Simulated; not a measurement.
# NbMoS3: what a guessed cell relaxes into, part 2 of 3

Where does this trial cell of NbMoS3 go when cell and atoms are let free?

DFT PBE, scalar-relativistic, plane waves, PAW. Earlier steps stand in the parts before.

**4. Full relaxation**

The end of the coarse run is made exact in the group found at a tolerance of 0.06 Å and reduced to its primitive cell.

input.yaml

```yaml
crystal:
  lattice:
    - [5.2408036936, 0.0, 0.0]
    - [-2.6204018468, 4.5386691349, 0.0]
    - [0.0, 0.0, 4.9022256481]
  atoms:
    - { symbol: Nb, position: [0.0, 0.0, 0.0], spin: -0.29 }
    - { symbol: Mo, position: [0.0, 0.0, 0.5], spin: 2.31 }
    - { symbol: S, position: [0.5, 0.0, 0.0] }
    - { symbol: S, position: [0.0, 0.5, 0.0] }
    - { symbol: S, position: [0.5, 0.5, 0.0] }
basis:
  ecutwfc: 420
kpoints:
  mp_grid: { grid: [12, 12, 8] }
hamiltonian:
  xc: pbe
scf:
  occupations: { method: gaussian, width: 0.1 }
output:
  forces: true
  stress: true
  eigenvalues: true
  populations: true
magnetization:
  spin_polarized: true
relax:
  adjacent_minimum: "off"
  f_tol: 0.01
  max_steps: 80
  cell: { stress_tol: 0.05 }
```

Started as:

```bash
> dft run input.yaml --threads 1 --pin off --max-ram 2560MiB --backend cpu --events-out ev --progress --plain --runs-dir out
```

Log:

```text
Warning: RAYON_NUM_THREADS=1 ignored (pool sized by the plan → 1); use --threads N
[... 10 set-up lines as earlier in the session ...]
Crystal: 5 atoms, lattice volume = 116.606 Å³
Basis set: ecut = 420 eV, 2267 PW (Γ), exchange–correlation on 72×72×72 points (8 copies of the dense FFT grid, shifted against one another)
Bands: 29, of which v1, the nominal top of the filled ones, is band 23 counted from 1 (22 counted from 0)
[... 1 set-up line as earlier in the session ...]
Space group: P6/mmm (ITA 191), of the structure as read, at distance tolerance 4.9e-5 Å
Magnetic group: BNS 191.233 (UNI 1463), of the structure as read, at distance tolerance 4.9e-5 Å
k-points: 95 of 1152
[... 7 set-up lines as earlier in the session ...]
Initial density: superposition of atomic densities (chi_scale 0.1, normalization cell, long waves kept (reshape's long-wave potential 0.00 eV rms))
Starting moments: Σ|m| = 2.6 μB on 2 of 5 sites
[... 2 set-up lines as earlier in the session ...]
SCF iter   1: F=—  HF=-12210.399525 eV  |F-HF|=—  |Δ(HF+E_count)|=         —  Δρ=3.06e-2 (↑2.77e-2 ↓3.06e-2)  dr2=7.10e0  dr2_m=5.88e-2  M=2.001 μB ∫|m|=2.521 μB  β_m=0.30  ethr=3.10e-3  ⟨swp⟩=5.8  Hψ=22556  notcnv=0
Mixer restart at iter 1: flushing history
preconditioner: auto → Kerker (q_TF=auto, 2.328 Å⁻¹)  [metal: Δε(μ)=0.005 eV  Ē_g=6.811 eV  σ=0.100 eV  W_gap=0.03  n_scr=20 (ndim 8)  ℏωp=18.5 eV  f_vac=0.048  D(μ)=5.18/eV (n_scr^D=46)]
spin=Collinear: Kerker preconditioning applied to the charge; magnetization (m = ρ↑ − ρ↓) channel mixes plain (no charge-response kernel on spin).
SCF iter   2: F=—  HF=-12209.887762 eV  |F-HF|=—  |Δ(HF+E_count)|=   5.12e-1  Δρ=2.20e-2 (↑1.64e-2 ↓2.20e-2)  dr2=2.90e0  dr2_m=4.00e-2  M=2.065 μB ∫|m|=2.588 μB  β_m=0.55  ethr=3.10e-3  ⟨swp⟩=2.1  Hψ=9096  notcnv=0  defer=155
SCF iter   3: F=—  HF=-12209.269164 eV  |F-HF|=—  |Δ(HF+E_count)|=   6.19e-1  Δρ=8.60e-3 (↑8.60e-3 ↓7.00e-3)  dr2=2.66e-1  dr2_m=2.49e-2  M=2.261 μB ∫|m|=2.835 μB  β_m=0.77  ethr=3.10e-3  ⟨swp⟩=2.5  Hψ=10725  notcnv=0  defer=193
SCF iter   4: F=—  HF=-12209.545227 eV  |F-HF|=—  |Δ(HF+E_count)|=         —  Δρ=5.09e-3 (↑5.09e-3 ↓4.02e-3)  dr2=3.45e-2  dr2_m=1.78e-2  M=2.467 μB ∫|m|=3.238 μB  β_m=0.77  ethr=5.91e-4  ⟨swp⟩=2.5  Hψ=11634  notcnv=0  defer=204
Mixer restart at iter 4: flushing history
SCF iter   5: F=—  HF=-12209.551081 eV  |F-HF|=—  |Δ(HF+E_count)|=   5.85e-3  Δρ=2.36e-3 (↑2.36e-3 ↓1.92e-3)  dr2=1.44e-2  dr2_m=3.59e-3  M=2.495 μB ∫|m|=3.321 μB  β_m=0.89  ethr=7.67e-5  ⟨swp⟩=1.6  Hψ=6896  notcnv=0  defer=211
SCF iter   6: F=—  HF=-12209.553716 eV  |F-HF|=—  |Δ(HF+E_count)|=   2.63e-3  Δρ=5.04e-4 (↑5.04e-4 ↓4.72e-4)  dr2=3.36e-3  dr2_m=3.05e-5  M=2.522 μB ∫|m|=3.396 μB  β_m=0.94  ethr=3.21e-5  ⟨swp⟩=2.0  Hψ=7702  notcnv=0  defer=216
SCF iter   7: F=—  HF=-12209.555082 eV  |F-HF|=—  |Δ(HF+E_count)|=   1.37e-3  Δρ=4.10e-4 (↑4.10e-4 ↓2.50e-4)  dr2=9.19e-4  dr2_m=2.51e-5  M=2.532 μB ∫|m|=3.409 μB  β_m=0.91  ethr=7.46e-6  ⟨swp⟩=2.0  Hψ=7259  notcnv=0  defer=216
SCF iter   8: F=—  HF=-12209.555804 eV  |F-HF|=—  |Δ(HF+E_count)|=   7.22e-4  Δρ=1.67e-4 (↑1.36e-4 ↓1.67e-4)  dr2=1.53e-4  dr2_m=5.45e-6  M=2.537 μB ∫|m|=3.416 μB  β_m=0.95  ethr=2.04e-6  ⟨swp⟩=2.1  Hψ=7606  notcnv=0  defer=216
SCF iter   9: F=—  HF=-12209.555996 eV  |F-HF|=—  |Δ(HF+E_count)|=   1.92e-4  Δρ=5.58e-5 (↑4.33e-5 ↓5.58e-5)  dr2=9.52e-6  dr2_m=1.60e-6  M=2.536 μB ∫|m|=3.414 μB  β_m=0.98  ethr=3.39e-7  ⟨swp⟩=2.1  Hψ=7719  notcnv=0  defer=216
SCF iter  10: F=—  HF=-12209.555914 eV  |F-HF|=—  |Δ(HF+E_count)|=   8.17e-5  Δρ=1.88e-5 (↑1.88e-5 ↓1.16e-5)  dr2=6.49e-7  dr2_m=1.49e-7  M=2.536 μB ∫|m|=3.412 μB  β_m=0.99  ethr=2.12e-8  ⟨swp⟩=2.4  Hψ=8989  notcnv=0  defer=216
SCF iter  11: F=—  HF=-12209.555915 eV  |F-HF|=—  |Δ(HF+E_count)|=   1.33e-6  Δρ=5.21e-6 (↑4.07e-6 ↓5.21e-6)  dr2=1.46e-7  dr2_m=8.10e-9  M=2.536 μB ∫|m|=3.411 μB  β_m=0.99  ethr=1.44e-9  ⟨swp⟩=2.2  Hψ=9628  notcnv=0  defer=216
SCF iter  12: F=—  HF=-12209.555916 eV  |F-HF|=—  |Δ(HF+E_count)|=   1.01e-7  Δρ=9.11e-7 (↑9.11e-7 ↓7.31e-7)  dr2=2.81e-9  dr2_m=2.40e-10  M=2.536 μB ∫|m|=3.411 μB  β_m=1.00  ethr=3.23e-10  ⟨swp⟩=2.4  Hψ=8587  notcnv=0  defer=216
SCF iter  13: F=-12209.555916 eV  HF=-12209.555916 eV  |F-HF|=3.87e-10  |Δ(HF+E_count)|=   6.62e-9  Δρ=4.04e-7 (↑3.86e-7 ↓4.04e-7)  dr2=1.51e-9  dr2_m=2.77e-11  M=2.536 μB ∫|m|=3.411 μB  ethr=6.25e-12  ⟨swp⟩=5.5  Hψ=19851  notcnv=0
SCF 1 converged in 13 iterations: F = -12209.555916 eV  dr2 = 1.51e-9
relax step   1: F+E_penalty+E_count = -12209.55591558 eV  Δ(F+E_penalty+E_count) = +0.000e0 eV  max|allowed force component| = 2.104e-30 eV/Å  Δτ_max = 0.0000 Å  P = +0.248 GPa  Ω = 116.606 Å³  (13 SCF iters, dr2 threshold 1.00e-7 eV, accepted)
Crystal: 5 atoms, lattice volume = 116.866 Å³
Initial density: handed on by an earlier stage of this run
Starting moments: Σ|m| = 2.6 μB on 2 of 5 sites; this step starts from the density that it was given
Initial wavefunctions: those handed on with the density
iter 1 solved again at ethr=4.61e-7 eV; its pass at ethr=3.10e-3 eV (dr2=2.07e-4 eV) is discarded
SCF iter   1: F=—  HF=-12209.558351 eV  |F-HF|=—  |Δ(HF+E_count)|=         —  Δρ=5.60e-4 (↑5.60e-4 ↓4.89e-4)  dr2=4.32e-4  dr2_m=2.05e-4  M=2.501 μB ∫|m|=3.376 μB  β_m=0.65  ethr=4.61e-7  ⟨swp⟩=3.0  Hψ=31736  notcnv=0
eigensolver tolerance schedule calibrated: the retry pair's looser diagonalisation under-reported the residual by θ = 0.52 (0.14/decade); ethr = c·dr2/N_el runs at the constant in force after the calibration composes with the one it found (an armed cap, an earlier calibration), c = 5.4e-2
preconditioner: auto → Kerker (q_TF=auto, 2.064 Å⁻¹)  [metal: Δε(μ)=0.006 eV  Ē_g=6.659 eV  σ=0.100 eV  W_gap=0.03  n_scr=20 (ndim 8)  ℏωp=18.5 eV  f_vac=0.093  D(μ)=1.86/eV (n_scr^D=8)]
spin=Collinear: Kerker preconditioning applied to the charge; magnetization (m = ρ↑ − ρ↓) channel mixes plain (no charge-response kernel on spin).
SCF iter   2: F=—  HF=-12209.558512 eV  |F-HF|=—  |Δ(HF+E_count)|=   1.60e-4  Δρ=2.47e-4 (↑2.29e-4 ↓2.47e-4)  dr2=9.82e-5  dr2_m=4.24e-5  M=2.497 μB ∫|m|=3.371 μB  β_m=0.65  ethr=4.61e-7  ⟨swp⟩=2.6  Hψ=9770  notcnv=0
SCF iter   3: F=—  HF=-12209.558667 eV  |F-HF|=—  |Δ(HF+E_count)|=   1.55e-4  Δρ=7.78e-5 (↑5.43e-5 ↓7.78e-5)  dr2=2.05e-5  dr2_m=2.10e-6  M=2.494 μB ∫|m|=3.366 μB  β_m=0.82  ethr=1.18e-7  ⟨swp⟩=2.0  Hψ=9704  notcnv=0
SCF iter   4: F=—  HF=-12209.558713 eV  |F-HF|=—  |Δ(HF+E_count)|=   4.57e-5  Δρ=2.42e-5 (↑1.86e-5 ↓2.42e-5)  dr2=4.36e-6  dr2_m=9.04e-8  M=2.492 μB ∫|m|=3.364 μB  β_m=0.91  ethr=2.47e-8  ⟨swp⟩=2.1  Hψ=9608  notcnv=0
SCF iter   5: F=—  HF=-12209.558716 eV  |F-HF|=—  |Δ(HF+E_count)|=   3.43e-6  Δρ=9.24e-6 (↑9.24e-6 ↓7.43e-6)  dr2=4.40e-7  dr2_m=1.19e-8  M=2.492 μB ∫|m|=3.363 μB  β_m=0.96  ethr=5.24e-9  ⟨swp⟩=2.2  Hψ=9495  notcnv=0
SCF iter   6: F=—  HF=-12209.558716 eV  |F-HF|=—  |Δ(HF+E_count)|=   7.37e-8  Δρ=3.36e-6 (↑3.36e-6 ↓1.68e-6)  dr2=4.02e-8  dr2_m=2.42e-9  M=2.492 μB ∫|m|=3.363 μB  β_m=0.98  ethr=5.30e-10  ⟨swp⟩=2.0  Hψ=9246  notcnv=0
SCF iter   7: F=—  HF=-12209.558716 eV  |F-HF|=—  |Δ(HF+E_count)|=   1.93e-7  Δρ=2.40e-6 (↑2.40e-6 ↓1.21e-6)  dr2=2.86e-8  dr2_m=6.94e-10  M=2.492 μB ∫|m|=3.363 μB  β_m=0.99  ethr=4.84e-11  ⟨swp⟩=2.1  Hψ=9153  notcnv=0
SCF iter   8: F=-12209.558716 eV  HF=-12209.558716 eV  |F-HF|=2.31e-8  |Δ(HF+E_count)|=   8.70e-8  Δρ=1.93e-6 (↑1.93e-6 ↓1.19e-6)  dr2=2.71e-8  dr2_m=2.51e-10  M=2.492 μB ∫|m|=3.363 μB  ethr=3.44e-11  ⟨swp⟩=1.1  Hψ=15893  notcnv=0
the search or the solves at the SCF's close seem to have found levels that the self-consistency loop had missed (the run counts 1). By its estimate they hold under 1e-12 electrons; where the run keeps them, the occupations were computed again with them
SCF 2 converged in 8 iterations: F = -12209.558716 eV  dr2 = 2.71e-8
relax step   2: F+E_penalty+E_count = -12209.55871642 eV  Δ(F+E_penalty+E_count) = -2.801e-3 eV  max|allowed force component| = 5.259e-31 eV/Å  Δτ_max = 0.0000 Å  P = -0.017 GPa  Ω = 116.866 Å³  energy of the carried Pulay correction = -2.170e-5 eV  (8 SCF iters, dr2 threshold 5.00e-7 eV, accepted)
Crystal: 5 atoms, lattice volume = 116.672 Å³
Basis set: ecut = 420 eV, 2291 PW (Γ), exchange–correlation on 72×72×72 points (8 copies of the dense FFT grid, shifted against one another)
iter 1 solved again at ethr=8.10e-8 eV; its pass at ethr=3.10e-3 eV (dr2=3.64e-5 eV) is discarded
SCF iter   1: F=—  HF=-12209.558610 eV  |F-HF|=—  |Δ(HF+E_count)|=         —  Δρ=3.65e-4 (↑3.65e-4 ↓3.08e-4)  dr2=1.31e-4  dr2_m=9.34e-5  M=2.474 μB ∫|m|=3.339 μB  β_m=0.65  ethr=8.10e-8  ⟨swp⟩=3.0  Hψ=32914  notcnv=0
eigensolver tolerance schedule calibrated: the retry pair's looser diagonalisation under-reported the residual by θ = 0.72 (0.16/decade); ethr = c·dr2/N_el runs at the constant in force after the calibration composes with the one it found (an armed cap, an earlier calibration), c = 4.0e-2
preconditioner: auto → Kerker (q_TF=auto, 2.064 Å⁻¹)  [metal: Δε(μ)=0.025 eV  Ē_g=6.660 eV  σ=0.100 eV  W_gap=0.14  n_scr=20 (ndim 8)  ℏωp=18.5 eV  f_vac=0.092  D(μ)=1.78/eV (n_scr^D=8)]
spin=Collinear: Kerker preconditioning applied to the charge; magnetization (m = ρ↑ − ρ↓) channel mixes plain (no charge-response kernel on spin).
SCF iter   2: F=—  HF=-12209.558810 eV  |F-HF|=—  |Δ(HF+E_count)|=   2.00e-4  Δρ=1.57e-4 (↑1.41e-4 ↓1.57e-4)  dr2=4.42e-5  dr2_m=1.74e-5  M=2.472 μB ∫|m|=3.336 μB  β_m=0.65  ethr=8.10e-8  ⟨swp⟩=2.0  Hψ=9622  notcnv=0
SCF iter   3: F=—  HF=-12209.558932 eV  |F-HF|=—  |Δ(HF+E_count)|=   1.21e-4  Δρ=5.79e-5 (↑4.24e-5 ↓5.79e-5)  dr2=1.75e-5  dr2_m=1.22e-6  M=2.470 μB ∫|m|=3.334 μB  β_m=0.82  ethr=3.96e-8  ⟨swp⟩=2.0  Hψ=9697  notcnv=0
SCF iter   4: F=—  HF=-12209.558945 eV  |F-HF|=—  |Δ(HF+E_count)|=   1.34e-5  Δρ=1.65e-5 (↑1.29e-5 ↓1.65e-5)  dr2=2.19e-6  dr2_m=3.25e-8  M=2.469 μB ∫|m|=3.333 μB  β_m=0.91  ethr=1.57e-8  ⟨swp⟩=2.1  Hψ=9353  notcnv=0
SCF iter   5: F=—  HF=-12209.558949 eV  |F-HF|=—  |Δ(HF+E_count)|=   3.62e-6  Δρ=8.39e-6 (↑7.12e-6 ↓8.39e-6)  dr2=4.13e-7  dr2_m=1.14e-8  M=2.469 μB ∫|m|=3.333 μB  β_m=0.96  ethr=1.96e-9  ⟨swp⟩=2.1  Hψ=9462  notcnv=0
SCF iter   6: F=—  HF=-12209.558949 eV  |F-HF|=—  |Δ(HF+E_count)|=   2.14e-7  Δρ=2.39e-6 (↑1.33e-6 ↓2.39e-6)  dr2=3.50e-8  dr2_m=1.39e-9  M=2.469 μB ∫|m|=3.333 μB  β_m=0.98  ethr=3.70e-10  ⟨swp⟩=2.3  Hψ=9034  notcnv=0
SCF iter   7: F=—  HF=-12209.558949 eV  |F-HF|=—  |Δ(HF+E_count)|=   1.82e-8  Δρ=1.49e-6 (↑1.49e-6 ↓9.28e-7)  dr2=1.11e-8  dr2_m=4.20e-10  M=2.469 μB ∫|m|=3.333 μB  β_m=0.99  ethr=3.14e-11  ⟨swp⟩=2.6  Hψ=9959  notcnv=0
SCF iter   8: F=-12209.558949 eV  HF=-12209.558949 eV  |F-HF|=7.81e-8  |Δ(HF+E_count)|=   5.02e-8  Δρ=3.29e-6 (↑3.29e-6 ↓2.28e-6)  dr2=8.62e-8  dr2_m=6.98e-10  M=2.469 μB ∫|m|=3.333 μB  ethr=9.91e-12  ⟨swp⟩=1.1  Hψ=15520  notcnv=0
the search or the solves at the SCF's close seem to have found levels that the self-consistency loop had missed (the run counts 2). By its estimate they hold under 1e-12 electrons; where the run keeps them, the occupations were computed again with them
SCF 3 converged in 8 iterations: F = -12209.558949 eV  dr2 = 8.62e-8
relax step   3: F+E_penalty+E_count = -12209.55894898 eV  Δ(F+E_penalty+E_count) = -2.326e-4 eV  max|allowed force component| = 6.820e-31 eV/Å  Δτ_max = 0.0000 Å  P = +0.056 GPa  Ω = 116.672 Å³  energy of the carried Pulay correction = -6.287e-6 eV  (8 SCF iters, dr2 threshold 1.53e-7 eV, accepted)
[... 13 lines left out ...]
relax step   4: F+E_penalty+E_count = -12209.55896373 eV  Δ(F+E_penalty+E_count) = -1.475e-5 eV  max|allowed force component| = 6.311e-31 eV/Å  Δτ_max = 0.0000 Å  P = -0.007 GPa  Ω = 116.785 Å³  energy of the carried Pulay correction = -1.540e-5 eV  (8 SCF iters, dr2 threshold 1.99e-8 eV, accepted)
Initial wavefunctions: pseudopotential atomic-orbital guess (no wavefunctions were taken with the density)
iter 1 solved again at ethr=1.71e-7 eV; its pass at ethr=3.10e-3 eV (dr2=7.68e-5 eV) is discarded
SCF iter   1: F=—  HF=-12209.558936 eV  |F-HF|=—  |Δ(HF+E_count)|=         —  Δρ=2.22e-5 (↑2.22e-5 ↓9.61e-6)  dr2=3.40e-8  dr2_m=5.05e-8  M=2.473 μB ∫|m|=3.339 μB  β_m=0.65  ethr=1.71e-7  ⟨swp⟩=4.0  Hψ=41201  notcnv=0
eigensolver tolerance schedule: the retry pair's looser diagonalisation over-reported the residual by 2257.20 of it (diagonalisation noise at 0.14 of the residual, at the tolerance the schedule requests for it); recorded, not acted on — ethr = c·dr2/N_el stays at c = 1.0e-1
preconditioner: auto → Kerker (q_TF=auto, 2.063 Å⁻¹)  [metal: Δε(μ)=0.030 eV  Ē_g=6.651 eV  σ=0.100 eV  W_gap=0.17  n_scr=20 (ndim 8)  ℏωp=18.5 eV  f_vac=0.093  D(μ)=1.76/eV (n_scr^D=8)]
spin=Collinear: Kerker preconditioning applied to the charge; magnetization (m = ρ↑ − ρ↓) channel mixes plain (no charge-response kernel on spin).
SCF iter   2: F=—  HF=-12209.558974 eV  |F-HF|=—  |Δ(HF+E_count)|=   3.76e-5  Δρ=7.85e-6 (↑7.85e-6 ↓3.48e-6)  dr2=4.42e-9  dr2_m=6.23e-9  M=2.473 μB ∫|m|=3.339 μB  β_m=0.65  ethr=7.56e-11  ⟨swp⟩=2.9  Hψ=10687  notcnv=0
SCF iter   3: F=—  HF=-12209.558979 eV  |F-HF|=—  |Δ(HF+E_count)|=   5.37e-6  Δρ=2.62e-7 (↑2.62e-7 ↓2.03e-7)  dr2=9.50e-11  dr2_m=1.34e-11  M=2.473 μB ∫|m|=3.339 μB  β_m=0.71  ethr=9.82e-12  ⟨swp⟩=2.2  Hψ=7888  notcnv=0
SCF iter   4: F=—  HF=-12209.558979 eV  |F-HF|=—  |Δ(HF+E_count)|=   2.33e-7  Δρ=7.81e-8 (↑7.81e-8 ↓6.52e-8)  dr2=3.01e-11  dr2_m=1.68e-12  M=2.473 μB ∫|m|=3.339 μB  β_m=0.86  ethr=1.00e-12  ⟨swp⟩=2.1  Hψ=7770  notcnv=0
SCF iter   5: F=-12209.558979 eV  HF=-12209.558979 eV  |F-HF|=1.46e-11  |Δ(HF+E_count)|=  7.46e-11  Δρ=5.64e-8 (↑5.64e-8 ↓4.38e-8)  dr2=2.64e-11  dr2_m=1.16e-13  M=2.473 μB ∫|m|=3.339 μB  ethr=1.00e-12  ⟨swp⟩=3.0  Hψ=17611  notcnv=0
SCF 5 converged in 5 iterations: F = -12209.558979 eV  dr2 = 2.64e-11
relax step   5: F+E_penalty+E_count = -12209.55897915 eV  Δ(F+E_penalty+E_count) = -1.543e-5 eV  max|allowed force component| = 1.262e-30 eV/Å  Δτ_max = 0.0000 Å  P = -0.007 GPa  Ω = 116.785 Å³  stress off target by 7.33e-3 GPa  SCF on the basis re-selected at this cell (its energy is not comparable with the rows above)  (5 SCF iters)
basis re-selected at this cell: Δ(F+E_penalty+E_count) = -1.543e-5 eV, ΔP = -0.000 GPa vs the last step (what re-selecting the basis moved, of the pressure what is left beyond the Pulay correction that the steps carried, after the strain that the cell walked since its last selection, with what the two solves' SCF thresholds leave and, on support functions, any second-order correction that the steps lacked; it is no measure of the basis error at this ecutwfc). This SCF's stress stands 7.33e-3 GPa from its target on what of the cell is left free (relax.cell.stress_tol is 5.00e-2 GPa) and its largest allowed force component is 1.26e-30 eV/Å (relax.f_tol is 1.00e-2 eV/Å): within both
SCF converged after 5 iterations
Magnetization: 2.4734 μB (23.7367 up, 21.2633 down)
Absolute magnetization: 3.3390 μB (∫|ρ↑−ρ↓|, with the PAW one-centre terms)
Spin contamination: 0.2040 ħ² per cell (⟨S²⟩ above its minimum at these occupations)
Per-site moments (μB) at R_I (Å): [(-0.2817446318145433, 1.0051489514258163), (1.8937035029089644, 1.0051489514258163), (-0.006556167462724394, 1.084935910625805), (-0.006556167462724018, 1.084935910625805), (-0.006556167462724182, 1.084935910625805)]
Free energy (F): -12209.558979 eV
Harris-Foulkes:  -12209.558979 eV  (|F-HF|=1.46e-11)
Internal energy: -12209.550173 eV  (E = F + TS)
E sigma→0 (E₀):  -12209.554576 eV
Entropy (-TS):   -0.008806 eV (-1.761 meV/atom)
Fermi energy:    8.225169 eV
--- Per-component energies (eV) ---
  E_band       = -402.245358
  E_kinetic    = 1156.016654
  E_local      = -3444.996917  (includes V_loc(G=0)·N_el)
  E_nonlocal   = 357.731298
  E_hartree    = 1248.719887
  E_xc         = -646.096678
  E_vxc        = -698.574349  (∫ρ·V_xc dr)
  E_paw        = -8078.163870  (= ΣΔE_a)
  E_vpaw       = -269.862023  (= ΣTr[D̂ρ^β])
  E_aug_tail   = 0.000054  (compensation charges beyond the density's cutoff)
  E_ewald      = -2802.760600
  E_smearing   = -0.008806  (= −TS)
  E_closure    = 0.000000  (closes the sum)
  Σ components = -12209.558979   (vs F -12209.558979, Δ=0.00e0)
--- Forces (eV/Å), atoms counted from 1 ---
  atom   1  Nb     0.00000000     0.00000000     0.00000000
  atom   2  Mo    -0.00000000     0.00000000     0.00000000
  atom   3  S     -0.00000000     0.00000000     0.00000000
  atom   4  S      0.00000000    -0.00000000     0.00000000
  atom   5  S     -0.00000000    -0.00000000     0.00000000
  max |Σ_I F_I| component: 3.16e-30 eV/Å
--- Stress (GPa, compression-positive) ---
       -0.007331       0.000000       0.000000
        0.000000      -0.007331       0.000000
        0.000000       0.000000      -0.005136
  P = ⅓ Tr σ = -0.0066 GPa (-0.066 kbar)
--- Band table (eV; the first three rows and the last of 190) ---
  k-point 0 ↑: bands = ["-52.8232", "-46.9502", "-27.3830", "-27.1255", "-27.1255", "-23.1775", "-23.1775", "-22.4700", "-7.1779", "-3.5662", "-3.5662", "0.9995", "2.8827", "2.8827", "4.0252", "4.4178", "5.1700", "5.1700", "7.1005", "7.1005", "7.1818", "7.4116", "7.4116", "8.8333", "9.1904", "9.1904", "9.9773", "11.0306", "11.0306"]
  k-point 1 ↑: bands = ["-52.8225", "-46.9526", "-27.3364", "-27.1247", "-27.1247", "-23.1793", "-23.1793", "-22.5411", "-7.1729", "-3.5627", "-3.5627", "1.0032", "2.8686", "2.8686", "3.8258", "4.7451", "5.3353", "5.3353", "6.8183", "6.8183", "7.4652", "7.6941", "7.6941", "8.8352", "9.1811", "9.1811", "9.9641", "10.9059", "10.9059"]
  k-point 2 ↑: bands = ["-52.8209", "-46.9582", "-27.2185", "-27.1227", "-27.1227", "-23.1835", "-23.1835", "-22.7174", "-7.1606", "-3.5540", "-3.5540", "1.0121", "2.8393", "2.8393", "3.4813", "5.5966", "5.8112", "5.8112", "6.4820", "6.4820", "8.0417", "8.0417", "8.1156", "8.8399", "9.1452", "9.1452", "9.8947", "9.9027", "9.9027"]
  k-point 94 ↓: bands = ["-51.2913", "-47.1978", "-25.8380", "-25.1566", "-25.1566", "-23.4099", "-23.4099", "-23.3412", "-5.6305", "-5.6305", "-3.7819", "2.9998", "2.9998", "3.1942", "4.2177", "4.2177", "6.1312", "6.3664", "6.3664", "8.4660", "8.6708", "8.6708", "8.6993", "8.6993", "8.7925", "9.2895", "10.0147", "10.0147", "10.5557"]
--- Relaxed structure (4 steps of the walk, 4 accepted, 1 SCFs on fresh bases) ---
  F+E_penalty+E_count = -12209.55897915 eV   max|allowed force component| = 1.262e-30 eV/Å   (the final SCF, on the basis selected at the relaxed cell)
  cell:  # Å, volume = 116.7851 Å³
    - [5.260295324246327, 0.0, 0.0]
    - [-2.6301476621231634, 4.55554938220582, 0.0]
    - [0.0, 0.0, 4.873449461458504]
  atoms:
    - { symbol: Nb, position: [-4.5147415634359875e-36, -3.4726100950216e-36, 0.0] }
    - { symbol: Mo, position: [-4.684826164032249e-36, -3.06512402579671e-36, 0.49999999999999994] }
    - { symbol: S, position: [0.5, 1.2419346604749087e-35, 0.0] }
    - { symbol: S, position: [0.0, 0.5, 0.0] }
    - { symbol: S, position: [0.5, 0.5, 0.0] }
--- Löwdin populations: 5 sites ---
  site symbol       q [e]    m [muB]
     0     Nb     12.7266    -0.4162
     1     Mo     13.5787     2.9109
     2      S      6.1398    -0.0114
     3      S      6.1398    -0.0114
     4      S      6.1398    -0.0114
  spilling = 0.006116 (of n_electrons = 45.000000)
```

Wall time 3.1 min (1 thread of AMD EPYC 7B13 (Zen 3), shared host); peak memory 0.81 GiB.

Relaxation path:

| step | energy from step 1 (eV/cell) | largest force component (eV/Å) | pressure (GPa) | volume (Å³) |
| --- | --- | --- | --- | --- |
| 1 | 0.0000 | 0.0000 | 0.25 | 116.61 |
| 2 | -0.0028 | 0.0000 | -0.02 | 116.87 |
| 3 | -0.0030 | 0.0000 | 0.06 | 116.67 |
| 4 | -0.0030 | 0.0000 | -0.01 | 116.79 |
| 5 | -0.0031 | 0.0000 | -0.01 | 116.79 |

Step 1 is the start. Step 5 repeats the geometry before it on a plane-wave basis chosen anew for that cell, so its energy need not be comparable with the rows above.

|  | before | after | change |
| --- | --- | --- | --- |
| a (Å) | 5.241 | 5.260 | +0.4 % |
| b (Å) | 5.241 | 5.260 | +0.4 % |
| c (Å) | 4.902 | 4.873 | -0.6 % |
| volume (Å³/atom) | 23.32 | 23.36 | +0.2 % |
| shortest distance (Å) | 2.451 | 2.437 | -0.6 % |
| space group (0.01 Å) | P6/mmm | P6/mmm | same |

The run keeps the 24 symmetry operations of the start, so it could not have lowered the symmetry.

By site:

```csv
atom,moment in the atom's sphere (μB),Löwdin electrons
Nb1,-0.28,12.73
Mo2,1.89,13.58
S3,-0.01,6.14
S4,-0.01,6.14
S5,-0.01,6.14
```

The Löwdin counts miss 0.28 of the 45 electrons, which the atomic orbitals do not span, so they are no charges.

(Part 2 of 3 ends here.)
